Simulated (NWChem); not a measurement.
# morpholine (C4H9NO); SMILES C1COCCN1

```xyz
15

C     -0.2228     0.7136     1.2050
C      0.2228    -0.7478     1.1744
O     -0.2446    -1.4009     0.0000
C      0.2228    -0.7478    -1.1744
C     -0.2228     0.7136    -1.2050
N      0.2822     1.3759     0.0000
H     -1.3267     0.7413     1.2818
H      0.1916     1.2103     2.0906
H      1.3233    -0.7946     1.2213
H     -0.1920    -1.3027     2.0215
H      1.3233    -0.7946    -1.2213
H     -0.1920    -1.3027    -2.0215
H      0.1916     1.2103    -2.0906
H     -1.3267     0.7413    -1.2818
H      0.0122     2.3567     0.0000
```
Atoms are numbered in this order, from 1.

All runs: NWChem. STO-3G and 3-21G are far too small for this property and stand as cheap habits. Geometry: optimised at B3LYP/6-31G* (spherical d). GIAO values for the isolated, static molecule; σ is the absolute isotropic shielding, δ = σ(reference) − σ with the isolated reference molecule computed at the same levels (13C: tetramethylsilane, 1H: tetramethylsilane, 15N: ammonia).

For level Hartree-Fock/STO-3G:

| Property | Result |
|---|---|
| δ C1 (ppm) | 40.6 |
| δ C2 (ppm) | 52.0 |
| δ N6 (ppm) | 5.9 |
| δ H7 (ppm) | 1.17 |
| δ H8 (ppm) | 1.41 |
| δ H9 (ppm) | 1.68 |
| δ H15 (ppm) | -0.67 |

What are these values for level LDA (Slater exchange, VWN5)/pcSseg-1?


- δ C1 (ppm): 53.2
- δ C2 (ppm): 75.4
- δ N6 (ppm): 66.6
- δ H7 (ppm): 2.95
- δ H8 (ppm): 2.58
- δ H9 (ppm): 3.75
- δ H15 (ppm): 0.79
